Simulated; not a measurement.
# CsRu2: from a guess to a relaxed structure, part 3 of 3

Aim: relax a trial structure of CsRu2 and see where it ends.

DFT PBE, scalar-relativistic, plane waves, PAW.

## 4. Another rough relaxation

The end of the coarse run is made exact in the group found at a tolerance of 0.06 Å and reduced to its primitive cell.

File input.yaml:

```yaml
crystal:
  lattice:
    - [3.7029176799, 0.0, 0.0]
    - [0.0, 3.7029176799, 0.0]
    - [0.0, 0.0, 5.0189382853]
  atoms:
    - { symbol: Cs, position: [0.0, 0.0, 0.5] }
    - { symbol: Ru, position: [0.5, 0.5, 0.5] }
    - { symbol: Ru, position: [0.0, 0.0, 0.0] }
basis:
  ecutwfc: 420
kpoints:
  mp_grid: { grid: [6, 6, 4] }
hamiltonian:
  xc: pbe
scf:
  occupations: { method: gaussian, width: 0.1 }
  lower_state_search: "off"
output:
  forces: true
  stress: true
  eigenvalues: true
relax:
  adjacent_minimum: "off"
  f_tol: 0.04
  max_steps: 70
  cell: { stress_tol: 0.4 }
```

On the command line:

```bash
dft run input.yaml --threads 1 --pin off --max-ram 2048MiB --backend cpu --events-out ev --progress --plain --runs-dir out
```

What it wrote, shortened:

```text
[...]
relax step   2: F+E_penalty+E_count = -17418.70389912 eV  Δ(F+E_penalty+E_count) = -3.074e-9 eV  max|allowed force component| = 6.331e-29 eV/Å  Δτ_max = 0.0000 Å  P = +0.026 GPa  Ω = 68.818 Å³  stress off target by 6.01e-2 GPa  SCF on the basis re-selected at this cell (its energy is not [...]
SCF converged after 6 iterations
Free energy (F): -17418.703899 eV
[...]
E sigma→0 (E₀):  -17418.681821 eV
[...]
[... band rows left out ...]
[...]
--- Relaxed structure (1 steps of the walk, 1 accepted, 1 SCFs on fresh bases) ---
  F+E_penalty+E_count = -17418.70389912 eV   max|allowed force component| = 6.331e-29 eV/Å   (the final SCF, on the basis selected at the relaxed cell)
  cell:  # Å, volume = 68.8177 Å³
    - [3.7029176799, 0.0, 0.0]
    - [0.0, 3.7029176799, 0.0]
    - [0.0, 0.0, 5.0189382853]
  atoms:
    - { symbol: Cs, position: [0.0, 0.0, 0.5] }
    - { symbol: Ru, position: [0.5, 0.5, 0.5] }
    - { symbol: Ru, position: [0.0, 0.0, 0.0] }
```

It took 14 s on 1 thread of Arm Neoverse N1, shared host; peak memory 0.39 GiB.

## 5. Full relaxation

The end of the coarse run is made exact in the group found at a tolerance of 0.06 Å and reduced to its primitive cell.

input.yaml: that of step 4 with these lines changed.

```diff
@@ -12,3 +12,3 @@
 kpoints:
-  mp_grid: { grid: [6, 6, 4] }
+  mp_grid: { grid: [12, 12, 10] }
 hamiltonian:
@@ -17,3 +17,2 @@
   occupations: { method: gaussian, width: 0.1 }
-  lower_state_search: "off"
 output:
@@ -24,4 +23,4 @@
   adjacent_minimum: "off"
-  f_tol: 0.04
-  max_steps: 70
-  cell: { stress_tol: 0.4 }
+  f_tol: 0.01
+  max_steps: 80
+  cell: { stress_tol: 0.05 }
```

On the command line:

```bash
dft run input.yaml --threads 1 --pin off --max-ram 2048MiB --backend cpu --events-out ev --progress --plain --runs-dir out
```

What it wrote, shortened:

```text
Warning: RAYON_NUM_THREADS=1 ignored (pool sized by the plan → 1); use --threads N
[...]
[... 4 set-up lines as earlier in the session ...]
[...]
Crystal: 3 atoms, lattice volume = 68.818 Å³
[...]
  F+E_penalty+E_count = -17418.74345221 eV   max|allowed force component| = 4.758e-28 eV/Å   (the final SCF, on the basis selected at the relaxed cell)
  cell:  # Å, volume = 68.8242 Å³
    - [3.700161368683489, 0.0, 0.0]
    - [0.0, 3.700161368683489, 0.0]
    - [0.0, 0.0, 5.026895269922801]
  atoms:
    - { symbol: Cs, position: [5.518783935074893e-47, 2.365193115032097e-47, 0.5000000000000001] }
    - { symbol: Ru, position: [0.5, 0.5, 0.5000000000000001] }
    - { symbol: Ru, position: [-3.8237288693018904e-46, -1.1825965575160485e-47, 0.0] }
```

It took 98 s on 1 thread of Arm Neoverse N1, shared host; peak memory 0.55 GiB.

The steps of the relaxation:

| step | energy from step 1 (eV/cell) | largest force component (eV/Å) | pressure (GPa) | volume (Å³) |
| --- | --- | --- | --- | --- |
| 1 | 0.0000 | 0.0000 | 0.04 | 68.82 |
| 2 | -0.0001 | 0.0000 | 0.01 | 68.82 |
| 3 | -0.0001 | 0.0000 | 0.01 | 68.82 |

Step 1 is the start. Step 3 repeats the geometry before it on a plane-wave basis chosen anew for that cell, so its energy need not be comparable with the rows above.

|  | before | after | change |
| --- | --- | --- | --- |
| a (Å) | 3.703 | 3.700 | -0.1 % |
| b (Å) | 3.703 | 3.700 | -0.1 % |
| c (Å) | 5.019 | 5.027 | +0.2 % |
| volume (Å³/atom) | 22.94 | 22.94 | 0.0 % |
| shortest distance (Å) | 2.509 | 2.513 | +0.2 % |
| space group (0.01 Å) | P4/mmm | P4/mmm | same |

The run keeps the 16 symmetry operations of the start, so it could not have lowered the symmetry.

## 6. A run with other settings

File input.yaml:

```yaml
crystal:
  lattice:
    - [3.7001613687, 0.0, 0.0]
    - [0.0, 3.7001613687, 0.0]
    - [0.0, 0.0, 5.0268952699]
  atoms:
    - { symbol: Cs, position: [0.0, 0.0, 0.5] }
    - { symbol: Ru, position: [0.5, 0.5, 0.5] }
    - { symbol: Ru, position: [0.0, 0.0, 0.0] }
basis:
  ecutwfc: 420
kpoints:
  mp_grid: { grid: [12, 12, 10] }
hamiltonian:
  xc: pbe
scf:
  occupations: { method: gaussian, width: 0.1 }
  algorithm: density_mixing
  convergence: { dr2_threshold: 0.0001 }
output:
  forces: true
  eigenvalues: true
  stress: true
```

On the command line:

```bash
dft run input.yaml --threads 1 --pin off --max-ram 2048MiB --backend cpu --events-out ev --progress --plain --runs-dir out
```

What it wrote, shortened:

```text
Warning: scf.convergence.dr2_threshold = 1e-4 eV is looser than this run's default, which is 1e-7 eV or tighter. The error in the forces grows as the threshold's square root, so leave the key out unless less accurate forces are enough
Warning: output.stress: scf.convergence.dr2_threshold = 1e-4 eV is looser than the 3e-10 eV advised for a printed stress (1e-10 eV for each atom of the cell: 3). What an SCF threshold leaves in a stress goes as its square root, and in the free energy as the threshold itself, and one [...]
Warning: RAYON_NUM_THREADS=1 ignored (pool sized by the plan → 1); use --threads N
[...]
[... 1 set-up line as earlier in the session ...]
[...]
SCF converged after 6 iterations
Free energy (F): -17418.743434 eV
[...]
E sigma→0 (E₀):  -17418.722879 eV
Entropy (-TS):   -0.041109 eV (-13.703 meV/atom)
Fermi energy:    13.143782 eV
[...]
--- Forces (eV/Å), atoms counted from 1 ---
  atom   1  Cs    -0.00000000     0.00000000     0.00000000
  atom   2  Ru    -0.00000000    -0.00000000     0.00000000
  atom   3  Ru    -0.00000000     0.00000000     0.00000000
[...]
--- Stress (GPa, compression-positive) ---
        0.023664       0.000000       0.000000
        0.000000       0.023664       0.000000
        0.000000       0.000000      -0.023693
  P = ⅓ Tr σ = 0.0079 GPa (0.079 kbar)
--- Band table (eV; the first three rows and the last of 168) ---
[... band rows left out ...]
[...]
```

It took 30 s on 1 thread of Arm Neoverse N1, shared host; peak memory 0.52 GiB.

## 7. A look at that input

The run converged and reported no error, with warnings (force scf threshold loose, published levels not confirmed, stress scf threshold loose). Its log warns: «scf.convergence.dr2_threshold = 1e-4 eV is looser than this run's default, which is 1e-7 eV or tighter. The error in the forces grows as the threshold's square root ...»

Look at the input: scf.convergence.dr2_threshold is 0.0001. The threshold is looser than the default, so the loop may stop short of self-consistency.

To undo it: delete scf.convergence.dr2_threshold (the default then holds).

```tsv
run	ending	energy change	pressure (GPa)	gap (eV)	force (eV/Å)	cycles	time
step 5	converged	0	0.0	0.00	0.00	-	98 s
altered	converged	0.0 meV/atom	0.0	0.00	0.00	6	30 s
```

The changed solver and convergence setting doesn't alter the result here (within 0.5 meV/atom).

## 8. Summary of results

What follows sums up all 3 parts. Changes of volume or cell count from the first structure of part 1.

| quantity | value |
| --- | --- |
| symmetry at the end (tolerance 0.05 Å) | space group P4/mmm (No. 123) |
| conventional cell | a = 3.700 Å, b = 3.700 Å, c = 5.027 Å, α = 90.00°, β = 90.00°, γ = 90.00° |
| volume | 22.94 Å³/atom |
| energy over the elements | +3.14 eV/atom |
| gap on the mesh | none (metal) |

The space group P4/mmm (No. 123) is kept, and the volume per atom shrinks by 28.6 % from the first guess. The formation energy is positive, so the separate elements lie lower. No finished test with a distortion of lower symmetry is shown, so the end may be a saddle point.
